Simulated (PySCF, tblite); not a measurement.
# C₆H₈BrFSi: geometry, infrared bands and NMR shifts

What infrared bands and NMR shifts should C₆H₈BrFSi (`F[SiH2]C1=CC=C(Br)CC1`) show?

Programs: tblite 0.8.0 and PySCF 2.14.0, with density-fitted response routines of our own. Each step states its level of theory. These are calculated values for one molecule in the gas phase, unless marked as measured. Atoms are numbered from 0 throughout.

## 1. The starting structure

17 atoms, charge 0, multiplicity 1; geometry from: force field or distance geometry start.

Bonds of the start (Å): F0–Si1 1.59, Si1–C2 1.87, C2–C3 1.35, C3–C4 1.44, C4–C5 1.34, C5–Br6 1.87, C5–C7 1.50, C7–C8 1.55, C8–C2 1.51, Si1–H9 1.48, Si1–H10 1.49, C3–H11 1.08, C4–H12 1.09, C7–H13 1.10, C7–H14 1.09, C8–H15 1.10, C8–H16 1.10.

## 2. Optimising the geometry with GFN2-xTB

What the job is given:

```
{"job": {"kind": "relax", "xc": "GFN2-xTB", "basis": "xTB"}, "charge": 0, "multiplicity": 1}
F     -3.086400     1.728300     0.425200
Si    -2.608100     0.214000     0.293300
C     -0.757600     0.220200     0.029100
C     -0.047700     1.367800    -0.044300
C      1.375100     1.337500    -0.275400
C      2.073800     0.198500    -0.219400
Br     3.924000     0.150900    -0.493700
C      1.430900    -1.115100     0.095300
C     -0.095800    -1.129700    -0.141700
H     -3.289100    -0.441500    -0.839100
H     -2.923300    -0.517800     1.556300
H     -0.509800     2.339000     0.076100
H      1.852800     2.290100    -0.488700
H      1.868000    -1.925800    -0.513600
H      1.622500    -1.357600     1.144000
H     -0.539900    -1.869600     0.547900
H     -0.296300    -1.477100    -1.161200
```

Launch:

```sh
> OMP_NUM_THREADS=1 python probes_run.py task.json out
```

This one command runs all jobs of the session in turn.

Standard output:

```text
step      E/eV     max force
  0    -748.41767    1.135
  1    -748.46007    0.423
  2    -748.47698    0.398
  3    -748.48480    0.272
  4    -748.49139    0.207
  5    -748.49597    0.156
  6    -748.50017    0.162
  7    -748.50288    0.120
  8    -748.50464    0.104
  9    -748.50603    0.110
 10    -748.50726    0.106
 11    -748.50835    0.090
 12    -748.50937    0.077
 13    -748.51050    0.097
 14    -748.51180    0.102
 15    -748.51304    0.088
 16    -748.51392    0.060
 17    -748.51451    0.054
 18    -748.51506    0.067
 19    -748.51580    0.075
 20    -748.51682    0.079
 21    -748.51809    0.082
 22    -748.51952    0.084
 23    -748.52105    0.091
 24    -748.52267    0.096
 25    -748.52428    0.111
 26    -748.52578    0.092
 27    -748.52710    0.079
 28    -748.52823    0.072
 29    -748.52912    0.064
 30    -748.52975    0.050
 31    -748.53016    0.042
 32    -748.53046    0.041
 33    -748.53077    0.044
 34    -748.53123    0.061
 35    -748.53183    0.063
 36    -748.53247    0.055
 37    -748.53309    0.062
 38    -748.53370    0.057
 39    -748.53433    0.056
 40    -748.53491    0.051
 41    -748.53532    0.039
 42    -748.53562    0.037
 43    -748.53589    0.043
 44    -748.53618    0.045
 45    -748.53644    0.047
 46    -748.53662    0.035
 47    -748.53679    0.028
 48    -748.53697    0.039
 49    -748.53718    0.037
 50    -748.53734    0.030
 51    -748.53747    0.035
 52    -748.53759    0.030
 53    -748.53771    0.024
 54    -748.53779    0.019
 55    -748.53783    0.019
 56    -748.53786    0.021
 57    -748.53791    0.019
 58    -748.53798    0.017
 59    -748.53804    0.021
 60    -748.53808    0.020
 61    -748.53812    0.016
 62    -748.53816    0.013
 63    -748.53820    0.013
 64    -748.53823    0.014
 65    -748.53826    0.015
 66    -748.53829    0.014
 67    -748.53831    0.009
```

Along the way: (not every step is listed)

```tsv
step	energy from step 0 (eV)	largest force (eV/Å)
0	0.0000	1.1351
1	-0.0424	0.4234
2	-0.0593	0.3982
3	-0.0671	0.2718
4	-0.0737	0.2066
5	-0.0783	0.1556
6	-0.0825	0.1617
7	-0.0852	0.1200
8	-0.0870	0.1036
13	-0.0928	0.0967
18	-0.0974	0.0666
23	-0.1034	0.0915
28	-0.1106	0.0723
33	-0.1131	0.0442
38	-0.1160	0.0569
43	-0.1182	0.0434
48	-0.1193	0.0394
53	-0.1200	0.0240
58	-0.1203	0.0168
62	-0.1205	0.0127
63	-0.1205	0.0130
64	-0.1206	0.0141
65	-0.1206	0.0145
66	-0.1206	0.0137
67	-0.1206	0.0091
```

Close pairs (by a distance rule), those that changed most:

```tsv
bond	before (Å)	after (Å)	change (Å)
Si1–H10	1.493	1.457	-0.036
C5–Br6	1.871	1.904	+0.033
Si1–H9	1.475	1.456	-0.019
F0–Si1	1.594	1.610	+0.016
C7–C8	1.545	1.529	-0.016
C8–H15	1.105	1.091	-0.014
C7–H13	1.104	1.091	-0.013
C2–C3	1.351	1.342	-0.009
```

The next job starts from the end point, and lists it.

## 3. Harmonic vibrations with GFN2-xTB

What the job is given:

```
{"job": {"kind": "ir", "xc": "GFN2-xTB", "basis": "xTB"}, "charge": 0, "multiplicity": 1}
F     -3.084848     1.685444     0.510150
Si    -2.602040     0.156904     0.360473
C     -0.755766     0.183172     0.033197
C     -0.041537     1.317673    -0.031784
C      1.373994     1.313990    -0.329248
C      2.054103     0.169944    -0.247670
Br     3.928137     0.106505    -0.580445
C      1.403141    -1.103463     0.192781
C     -0.056934    -1.121027    -0.259698
H     -3.353835    -0.374041    -0.768259
H     -2.924218    -0.474781     1.633212
H     -0.510956     2.277485     0.123163
H      1.850928     2.243167    -0.600480
H      1.933208    -1.968918    -0.208012
H      1.459458    -1.160124     1.287567
H     -0.576226    -1.952767     0.217706
H     -0.103608    -1.287132    -1.342563
```

Standard output:

```text
mode    cm-1     km/mol
  1      42.4      3.48
  2      59.8      0.10
  3      94.8      4.40
  4     132.7      1.12
  5     202.7      1.74
  6     242.2      1.15
  7     262.2      0.43
  8     293.8      9.90
  9     360.5      0.99
 10     450.9     21.77
 11     473.9     11.70
 12     507.9     39.09
 13     544.0     97.34
 14     567.5      1.51
 15     686.6     12.22
 16     720.4    189.92
 17     753.3      3.08
 18     771.8    386.03
 19     822.5    238.42
 20     830.6     41.18
 21     873.2      0.75
 22     948.7     26.07
 23     977.7      0.33
 24    1028.7      2.93
 25    1045.5      8.23
 26    1093.6      5.58
 27    1121.4     35.29
 28    1152.7      9.78
 29    1209.4     15.74
 30    1268.7      0.50
 31    1297.8     13.15
 32    1331.1     25.97
 33    1342.5      1.18
 34    1458.6      3.28
 35    1470.2      3.24
 36    1591.4    122.93
 37    1660.5     15.35
 38    2302.7    364.86
 39    2325.1    177.55
 40    2907.7      8.93
 41    2921.4     43.20
 42    2986.9     31.91
 43    2991.5     25.57
 44    3085.6     22.87
 45    3097.3     18.89
```

Which atoms move in the most intense modes:

```tsv
cm⁻¹	km/mol	atoms
544	97.3	C2 22 %, H9 19 %, H10 18 %, Si1 11 %
720	189.9	H10 38 %, H9 37 %
772	386.0	H10 45 %, H9 44 %
822	238.4	F0 48 %, Si1 38 %
1591	122.9	C2 31 %, C3 29 %, C5 18 %, C4 17 %
2303	364.9	H10 59 %, H9 36 %
2325	177.6	H9 60 %, H10 38 %
2921	43.2	H16 78 %, H14 14 %
```

## 4. NMR shieldings: PBE0/pcSseg-1

Same as in step 3 but for these lines:

```diff
@@ -1,2 +1,2 @@
-{"job": {"kind": "ir", "xc": "GFN2-xTB", "basis": "xTB"}, "charge": 0, "multiplicity": 1}
+{"job": {"kind": "nmr", "xc": "PBE0", "basis": "pcSseg-1"}, "charge": 0, "multiplicity": 1}
 F     -3.084848     1.685444     0.510150
```

With the program's defaults for keys left out, this is: GIAO PBE0/pcSseg-1 NMR shielding, non-relativistic, gas phase.

Standard output:

```text
coarse grid: 69904 points
cycle   1  E = -3195.7720994159  dE =  1.393e-02  |g| = 9.194e-01  |ddm| = 4.132e+00
cycle   2  E = -3195.6947144614  dE =  7.738e-02  |g| = 9.936e-01  |ddm| = 1.310e+00
cycle   3  E = -3195.8457249597  dE = -1.510e-01  |g| = 2.377e-01  |ddm| = 9.840e-01
cycle   4  E = -3195.8551543121  dE = -9.429e-03  |g| = 8.317e-02  |ddm| = 2.556e-01
cycle   5  E = -3195.8566499092  dE = -1.496e-03  |g| = 2.346e-02  |ddm| = 9.460e-02
cycle   6  E = -3195.8567678676  dE = -1.180e-04  |g| = 4.087e-03  |ddm| = 2.097e-02
cycle   7  E = -3195.8567706064  dE = -2.739e-06  |g| = 1.712e-03  |ddm| = 5.556e-03
final grid: 146832 points
cycle   8  E = -3195.8566774014  dE =  1.197e-06  |g| = 2.838e-03  |ddm| = 5.814e-03
cycle   9  E = -3195.8566731432  dE =  4.258e-06  |g| = 4.992e-03  |ddm| = 7.931e-03
cycle  10  E = -3195.8566794082  dE = -6.265e-06  |g| = 4.227e-04  |ddm| = 4.985e-03
cycle  11  E = -3195.8566794538  dE = -4.565e-08  |g| = 4.142e-05  |ddm| = 4.384e-04
cycle  12  E = -3195.8566794541  dE = -2.660e-10  |g| = 1.387e-05  |ddm| = 5.144e-05
converged SCF energy = -3195.8566794541

GIAO shielding tensors (ppm)
atom      isotropic    diamagn.    paramagn.     s11        s22        s33       span
  0 F      404.826     467.620     -62.793    379.249    398.965    436.265     57.015
  1 Si     360.690     878.066    -517.376    321.476    330.689    429.904    108.429
  2 C       51.995     262.019    -210.024    -38.600     29.163    165.422    204.023
  3 C       43.652     251.804    -208.153    -78.457     47.414    161.998    240.455
  4 C       52.443     250.561    -198.118    -57.132     67.929    146.533    203.665
  5 C       34.268     255.889    -221.621    -50.605     49.226    104.184    154.789
  6 Br    1933.771    3120.308   -1186.537   1471.163   1531.593   2798.557   1327.394
  7 C      151.136     245.467     -94.331    138.461    143.824    171.122     32.661
  8 C      160.428     246.994     -86.566    147.339    163.819    170.126     22.787
  9 H       26.455      28.361      -1.906     23.025     25.379     30.962      7.937
 10 H       26.310      28.475      -2.166     22.833     25.265     30.830      7.997
 11 H       24.950      31.735      -6.785     22.251     24.069     28.529      6.278
 12 H       25.059      30.105      -5.047     21.932     23.067     30.176      8.244
 13 H       29.368      29.011       0.357     23.786     31.216     33.101      9.314
 14 H       28.963      29.029      -0.067     24.412     28.906     33.570      9.158
 15 H       29.864      31.084      -1.220     24.983     29.360     35.250     10.267
 16 H       29.288      30.334      -1.046     24.793     28.347     34.725      9.931
```

It took 53 s on 1 thread of Arm Neoverse V1, shared host; peak memory 0.99 GiB.

Shifts follow as δ = σ(reference) − σ, with reference shieldings (ppm) from runs at the same level and on the same kind of geometry: 1H TMS 31.72, 13C TMS 186.9, 29Si TMS 349.2, 19F CFCl3 170.9, 79Br HBr 2622. The references are single molecules in the gas phase, so shifts against H2O, NH3, PH3, H3PO4 or CFCl3 are not on the usual liquid scales and can be off by tens of ppm. Atoms listed in one row are averaged.

```tsv
atoms	environment	σ (ppm)	δ (ppm)	δ scaled to CDCl3
C5	fully substituted alkene carbon	34.3	152.7	132.2
C3	alkene CH	43.7	143.3	137.9
C2	fully substituted alkene carbon	52.0	134.9	129.8
C4	alkene CH	52.4	134.5	129.3
C7	allylic sp3 CH2	151.1	35.8	33.0
C8	allylic sp3 CH2	160.4	26.5	23.9
H11	hydrogen on an alkene CH	24.95	6.77	6.49
H12	hydrogen on an alkene CH	25.06	6.66	6.38
H9, H10	hydrogen on a silicon bonded to C, F	26.38	5.33	–
H13, H14	hydrogen on an allylic sp3 CH2	29.17	2.55	2.51
H15, H16	hydrogen on an allylic sp3 CH2	29.58	2.14	2.12
F0	fluorine bonded to Si	404.8	-233.9	–
Si1	silicon bonded to C, F, 2 H	360.7	-11.5	–
Br6	bromine bonded to C	1934	688	–
```

The scaled column applies a straight-line fit of computed shieldings to shifts measured in CDCl3, with any fitted terms for Cl, Br or S neighbours, and one for carbons that bear F (root-mean-square error 0.16 ppm for H, 1.9 ppm for C).

The run also stored atomic charges by several schemes (e):

```tsv
atoms	Mulliken	IAO	Hirshfeld	ESP fit
F0	-0.43	-0.54	-0.20	-0.31
Si1	0.98	1.09	0.42	0.62
C2	-0.51	-0.31	-0.10	-0.29
C3	-0.03	-0.14	-0.04	-0.05
C4	0.08	-0.18	-0.07	-0.08
C5	-0.30	-0.04	0.02	-0.19
Br6	-0.08	0.00	-0.02	-0.04
C7	-0.07	-0.26	-0.07	0.11
C8	-0.15	-0.26	-0.07	0.02
```

Mayer bond orders: F0–Si1 0.91, Si1–C2 0.88, C2–C3 1.80, C3–C4 1.11, C4–C5 1.70, C5–Br6 1.07, C5–C7 1.01, C7–C8 1.04, C8–C2 1.02.

Ring of atoms C2, C3, C4, C5, C7, C8: NICS(0) 1.5, NICS(1) -1.5, NICS(1)zz 3.7 ppm (means of both faces).

## 5. What came out

```
                                                              quantity                                       value
                             strongest single infrared mode (GFN2-xTB)                        772 cm⁻¹, 386 km/mol
                                          zero-point energy (GFN2-xTB)                               74.8 kcal/mol
                                13C shifts against TMS (PBE0/pcSseg-1)  152.7, 143.3, 134.9, 134.5, 35.8, 26.5 ppm
1H shifts against TMS (PBE0/pcSseg-1, means over atoms taken as alike)            6.77, 6.66, 5.33, 2.55, 2.14 ppm
                              19F shifts against CFCl3 (PBE0/pcSseg-1)                                  -233.9 ppm
                               29Si shifts against TMS (PBE0/pcSseg-1)                                   -11.5 ppm
                               79Br shifts against HBr (PBE0/pcSseg-1)                                     688 ppm
```

What this shows: The optimisation took 67 steps and gained 0.121 eV; among the close pairs (by a distance rule), Si1–H10 changed most, from 1.493 to 1.457 Å. All 45 modes are real, so the xTB geometry is a minimum. The strongest single mode, at 772 cm⁻¹, moves mainly H10 and H9. Unscaled tight-binding wavenumbers are off by several per cent, some by more. Its intensities can rank the bands wrongly. C5 stands next to heavy halogen, whose spin-orbit shielding this run leaves out, so the computed shift lies too far downfield, most of all for carbon beside Br or I. At PBE0/pcSseg-1: The widest tensor belongs to Br6: span 1327 ppm, with a paramagnetic part of -1187 ppm. Spin-orbit coupling is left out, which matters for shieldings and couplings at and beside the heavy atoms.
